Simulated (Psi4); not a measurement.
# SiNHF3 (SMILES [NH][Si](F)(F)F): UOMP2/6-31G(d) (density fitting for correlation, spherical functions)

What is the energy change on altering one bond length of SiNHF3 at UOMP2/6-31G* (density fitting for correlation, spherical functions)? 

The results are computed with Psi4 1.11.

## 1. The molecule

The species is SiNHF3 (6 atoms), meant as a doublet with charge 0. As SMILES, `[NH][Si](F)(F)F`. Geometry: relaxed at PBE0-D4/def2-TZVP.

Bond lengths: N1–Si2 1.723 Å, Si2–F3 1.568 Å, Si2–F4 1.573 Å, Si2–F5 1.573 Å, N1–H6 1.021 Å. Angles: N1–Si2–F3 109.4°, N1–Si2–F4 111.5°, N1–Si2–F5 111.4°, F3–Si2–F4 107.8°, F3–Si2–F5 107.8°, F4–Si2–F5 108.9°, Si2–N1–H6 114.3°.

## 2. A single-point energy at UOMP2/6-31G(d) (density fitting for correlation, spherical functions)

job.py

```python
import psi4

psi4.set_memory('2200 MB')
psi4.set_num_threads(1)
psi4.core.set_output_file('output.dat', False)

mol = psi4.geometry("""
0 2
N
Si 1 1.72336
F 2 1.567525 1 109.35567
F 2 1.573461 3 107.79054 1 121.3266
F 2 1.573303 3 107.8234 4 117.44712
H 1 1.02148 2 114.2715 3 179.52235
symmetry c1
""")

psi4.set_options({
    'basis': '6-31G*',
    'reference': 'uhf',
    'puream': True,
    'e_convergence': 1e-09,
    'd_convergence': 1e-08,
    'scf_type': 'pk',
    'num_frozen_docc': 9,
    'maxiter': 100,
})

energy_value, wavefunction = psi4.energy("omp2", return_wfn=True)
print('E =', round(energy_value, 9))
```

Launch:

```console
$ python job.py
```

output.dat:

```text
=> Loading Basis Set <=

    Name: 6-31G*
    Role: ORBITAL
    Keyword: BASIS

         ---------------------------------------------------------
                                   SCF
                              UHF Reference
                        1 Threads,   2098 MiB Core
         ---------------------------------------------------------

  ==> Geometry <==

    Molecular point group: c1
    Full point group: C1

    Geometry (in Angstrom), charge = 0, multiplicity = 2:

       Center              X                  Y                   Z               Mass
    ------------   -----------------  -----------------  -----------------  -----------------
         N           -0.000111253578     0.001156902251    -1.777358406170    14.003074004430
         SI          -0.000111253578     0.001156902251    -0.053998406170    27.976926534650
         F           -0.000111253578    -1.477770597451     0.465528374900    18.998403162730
         F           -1.279915241916     0.712904161418     0.521585739741    18.998403162730
         F            1.280690031435     0.712852807635     0.518993161287    18.998403162730
         H           -0.007874083078     0.932313740074    -2.197248954116     1.007825032230

  Running in c1 symmetry.

  Rotational constants: A =      0.13652  B =      0.13458  C =      0.13342 [cm^-1]
  Rotational constants: A =   4092.89343  B =   4034.59443  C =   3999.83387 [MHz]
  Nuclear repulsion =  256.064937016476563

  Charge       = 0
  Multiplicity = 2
  Electrons    = 49
  Nalpha       = 25
  Nbeta        = 24

  ==> Algorithm <==

  SCF Algorithm Type is PK.
  DIIS enabled.
  MOM disabled.
  Fractional occupation disabled.
  Guess Type is SAD.
  Energy threshold   = 1.00e-09
  Density threshold  = 1.00e-08
  Integral threshold = 1.00e-12

  ==> Primary Basis <==

  Basis Set: 6-31G*
    Blend: 6-31G*
    Number of shells: 34
    Number of basis functions: 76
    Number of Cartesian functions: 81
    Spherical Harmonics?: true
    Max angular momentum: 2

  ==> Integral Setup <==

  Using in-core PK algorithm.
   Calculation information:
      Number of atoms:                   6
      Number of AO shells:              34
      Number of primitives:             91
      Number of atomic orbitals:        81
      Number of basis functions:        76

      Integral cutoff                 1.00e-12
      Number of threads:                 1

  Performing in-core PK
  Using 8564402 doubles for integral storage.
  We computed 158801 shell quartets total.
  Whereas there are 177310 unique shell quartets.

  ==> DiskJK: Disk-Based J/K Matrices <==

    J tasked:                  Yes
    K tasked:                  Yes
    wK tasked:                  No
    Memory [MiB]:             1573
    Schwarz Cutoff:          1E-12

  Minimum eigenvalue in the overlap matrix is 2.9825836206E-02.
  Reciprocal condition number of the overlap matrix is 7.8601915836E-03.
    Using symmetric orthogonalization.

  ==> Pre-Iterations <==

  SCF Guess: Superposition of Atomic Densities via on-the-fly atomic UHF (no occupation information).

   -------------------------
    Irrep   Nso     Nmo
   -------------------------
     A         76      76
   -------------------------
    Total      76      76
   -------------------------

  ==> Iterations <==

                        Total Energy        Delta E     RMS |[F,P]|

   @UHF iter SAD:  -641.10357743190764   -6.41104e+02   0.00000e+00
   @UHF iter   1:  -642.34597441192898   -1.24240e+00   6.49735e-03 ADIIS/DIIS
   @UHF iter   2:  -642.41909002853026   -7.31156e-02   3.56056e-03 ADIIS/DIIS
   @UHF iter   3:  -642.44188448854106   -2.27945e-02   4.52186e-04 ADIIS/DIIS
   @UHF iter   4:  -642.44274808451689   -8.63596e-04   1.41373e-04 ADIIS/DIIS
   @UHF iter   5:  -642.44285697769965   -1.08893e-04   6.49743e-05 DIIS
   @UHF iter   6:  -642.44289049123449   -3.35135e-05   2.82201e-05 DIIS
   @UHF iter   7:  -642.44289885678552   -8.36555e-06   1.00749e-05 DIIS
   @UHF iter   8:  -642.44290008312157   -1.22634e-06   2.99359e-06 DIIS
   @UHF iter   9:  -642.44290017201024   -8.88887e-08   1.28231e-06 DIIS
   @UHF iter  10:  -642.44290018262097   -1.06107e-08   4.26087e-07 DIIS
   @UHF iter  11:  -642.44290018410095   -1.47998e-09   1.21641e-07 DIIS
   @UHF iter  12:  -642.44290018424488   -1.43928e-10   4.07230e-08 DIIS
   @UHF iter  13:  -642.44290018426682   -2.19416e-11   2.06989e-08 DIIS
   @UHF iter  14:  -642.44290018427603   -9.20863e-12   1.57105e-08 DIIS
   @UHF iter  15:  -642.44290018428524   -9.20863e-12   1.29220e-08 DIIS
   @UHF iter  16:  -642.44290018429592   -1.06866e-11   8.99566e-09 DIIS
  Energy and wave function converged.

  ==> Post-Iterations <==

   @Spin Contamination Metric:   6.676081362E-03
   @S^2 Expected:                7.500000000E-01
   @S^2 Observed:                7.566760814E-01
   @S   Expected:                5.000000000E-01
   @S   Observed:                5.000000000E-01

    Orbital Energies [Eh]
    ---------------------

    Alpha Occupied:

       1A    -68.915733     2A    -26.325243     3A    -26.325231
       4A    -26.318265     5A    -15.625886     6A     -6.258501
       7A     -4.367921     8A     -4.367554     9A     -4.365541
[... 4 lines of this table left out ...]
      22A     -0.656502    23A     -0.645439    24A     -0.553300
      25A     -0.515264

    Alpha Virtual:

      26A      0.163216    27A      0.224017    28A      0.229307
      29A      0.233748    30A      0.291469    31A      0.445706
      32A      0.476665    33A      0.487279    34A      0.503422
[... 13 lines of this table left out ...]
      74A      3.223090    75A      3.398196    76A      3.405979

[... 17 lines left out ...]
    Final Occupation by Irrep:
[... 6 lines left out ...]
  @UHF Final Energy:  -642.44290018429592
[... 3 lines left out ...]
    Nuclear Repulsion Energy =            256.0649370164765628
    One-Electron Energy =               -1403.5321290622919150
    Two-Electron Energy =                 505.0242918615195435
    Total Energy =                       -642.4429001842959224
[... 23 lines left out ...]
 Dipole X            :          0.0019776           -0.0080098           -0.0060321
 Dipole Y            :         -0.2472478            0.9231048            0.6758570
 Dipole Z            :          3.0216567           -3.4766614           -0.4550047
[... 47 lines left out ...]
  DIE_IF_NOT_CONVERGED          => (empty)
[... 9 lines left out ...]
  E_CONVERGENCE                 => 1e-09           !
[... 16 lines left out ...]
  LS_THC_WEIGHTS_TOLERANCE      => (empty)
[... 1 line left out ...]
  MAX_MOGRAD_CONVERGENCE        => (empty)
[... 1 line left out ...]
  MBIS_D_CONVERGENCE            => (empty)
[... 30 lines left out ...]
  PCG_CONVERGENCE               => (empty)
[... 21 lines left out ...]
  RESTRICTED_UOCC               => (empty)
  RMS_MOGRAD_CONVERGENCE        => (empty)
  R_CONVERGENCE                 => (empty)
  SCF_TYPE                      => PK              !
  SCREENING                     => (empty)
  SCS_TYPE                      => (empty)
  SOCC                          => (empty)
  SOS_TYPE                      => (empty)
  TRIPLES_IABC_TYPE             => (empty)
  WFN                           => (empty)
  WFN_TYPE                      => DF-OMP2         !
  WRITER_FILE_LABEL             => (empty)
  ZORA_BASIS_TOLERANCE          => (empty)
  ZORA_NR_DEBUG                 => (empty)
  ZORA_PRUNING_SCHEME           => (empty)
  ZORA_RADIAL_POINTS            => (empty)
  ZORA_SPHERICAL_POINTS         => (empty)

	Warning: cc_lambda option is changed to TRUE
	For this residual convergence, default PCG convergence is:     1.00e-07
	For this energy convergence, default RMS orbital gradient is:     3.16e-07
	For this energy convergence, default MAX orbital gradient is:     2.00e-06

 ==============================================================================
 ==============================================================================
 ==============================================================================

                      DF-OMP2 (DF-OO-MP2)

 ==============================================================================
 ==============================================================================
 ==============================================================================

	MO Hessian type is changed to 'APPROX_DIAG'
	MO spaces...

	 FC   AOCC   BOCC  AVIR   BVIR   FV
	------------------------------------------
	  9    16    15    51     52     0
	Number of basis functions in the DF-HF basis: 415
	Number of basis functions in the DF-CC basis: 314

	Minimum required memory for amplitudes:     15.24 MB

	Computing DF-MP2 energy using SCF MOs (Canonical DF-MP2)...
	=======================================================================
	Nuclear Repulsion Energy (a.u.)    :   256.06493701647656
	DF-HF Energy (a.u.)                :  -642.44290018429592
	REF Energy (a.u.)                  :  -642.44290018429592
	Alpha-Alpha Contribution (a.u.)    :    -0.10653642092379
	Alpha-Beta Contribution (a.u.)     :    -0.51627913639771
	Beta-Beta Contribution (a.u.)      :    -0.09389386700423
	Scaled_SS Correlation Energy (a.u.):    -0.06681009597601
	Scaled_OS Correlation Energy (a.u.):    -0.61953496367725
	DF-SCS-MP2 Total Energy (a.u.)     :  -643.12924524394907
	DF-SOS-MP2 Total Energy (a.u.)     :  -643.11406306161291
	DF-SCS(N)-MP2 Total Energy (a.u.)  :  -642.79565749104927
	DF-MP2 Correlation Energy (a.u.)   :    -0.71670942432573
	DF-MP2 Total Energy (a.u.)         :  -643.15960960862162
	=======================================================================

	Number of alpha independent-pairs:1419
	Number of beta independent-pairs :1383

 ==============================================================================
 ================ Performing DF-OMP2 iterations... ============================
 ==============================================================================
	            Minimizing DF-MP2-L Functional
	            ------------------------------
 Iter       E_total           DE           RMS MO Grad      MAX MO Grad      RMS T2
 ----    ---------------    ----------     -----------      -----------     ----------
	successfully fired up coupled DIIS...
   1     -643.1662164933     -6.51e-03       1.89e-03         1.66e-02        1.52e-05
   2     -643.1673225318     -1.11e-03       7.11e-04         9.67e-03        5.44e-06
   3     -643.1675530922     -2.31e-04       3.73e-04         5.49e-03        3.06e-06
[... 6 lines of this table left out ...]
  10     -643.1677067029     -1.34e-06       1.37e-05         1.86e-04        1.49e-07
[... 21 lines of further cycles ...]
  32     -643.1677079673     -1.83e-10       2.83e-07         6.55e-06        8.74e-10
  33     -643.1677079675     -1.58e-10       2.45e-07         5.85e-06        1.06e-09
  34     -643.1677079676     -1.42e-10       2.08e-07         4.99e-06        9.20e-10
[... 6 lines of this table left out ...]
  41     -643.1677079680     -1.34e-11       6.28e-08         1.38e-06        1.60e-10

 ==============================================================================
 ======================== DF-OMP2 ITERATIONS ARE CONVERGED ====================
 ==============================================================================

	Computing MP2 energy using optimized MOs...
	=======================================================================
	Nuclear Repulsion Energy (a.u.)    :   256.06493701647656
	DF-HF Energy (a.u.)                :  -642.44290018429592
	REF Energy (a.u.)                  :  -642.43317051871804
	Alpha-Alpha Contribution (a.u.)    :    -0.10939680676330
	Alpha-Beta Contribution (a.u.)     :    -0.52811270961807
	Beta-Beta Contribution (a.u.)      :    -0.09702793289583
	Scaled_SS Correlation Energy (a.u.):    -0.06880824655304
	Scaled_OS Correlation Energy (a.u.):    -0.63373525154169
	DF-SCS-MP2 Total Energy (a.u.)     :  -643.13571401681281
	DF-SOS-MP2 Total Energy (a.u.)     :  -643.06690577025972
	DF-SCS(N)-MP2 Total Energy (a.u.)  :  -642.79647806051821
	DF-MP2 Correlation Energy (a.u.)   :    -0.72480778369936
	DF-MP2 Total Energy (a.u.)         :  -643.16770796799528
	=======================================================================

	=======================================================================
	================ DF-OMP2 FINAL RESULTS ================================
	=======================================================================
	Nuclear Repulsion Energy (a.u.)    :   256.06493701647656
	DF-HF Energy (a.u.)                :  -642.44290018429592
	REF Energy (a.u.)                  :  -642.43317051871804
	DF-SCS-OMP2 Total Energy (a.u.)    :  -643.13571401681281
	DF-SOS-OMP2 Total Energy (a.u.)    :  -643.06690577025972
	DF-SCS(N)-OMP2 Total Energy (a.u.) :  -642.79647806051821
	DF-OMP2 Correlation Energy (a.u.)  :    -0.72480778369584
	Edfomp2 - Eref (a.u.)              :    -0.73453744927372
	DF-OMP2 Total Energy (a.u.)        :  -643.16770796799176
	=======================================================================

	total time  =         48 seconds =       0.80 minutes
```

Standard output:

```text
E = -643.167707968
```

Run time: 53 s. Hardware: 1 thread of Intel Xeon Platinum 8259CL at 2.50GHz (Skylake/Cascade Lake), shared host; peak memory 0.27 GiB.

[end of part 1 of 2]
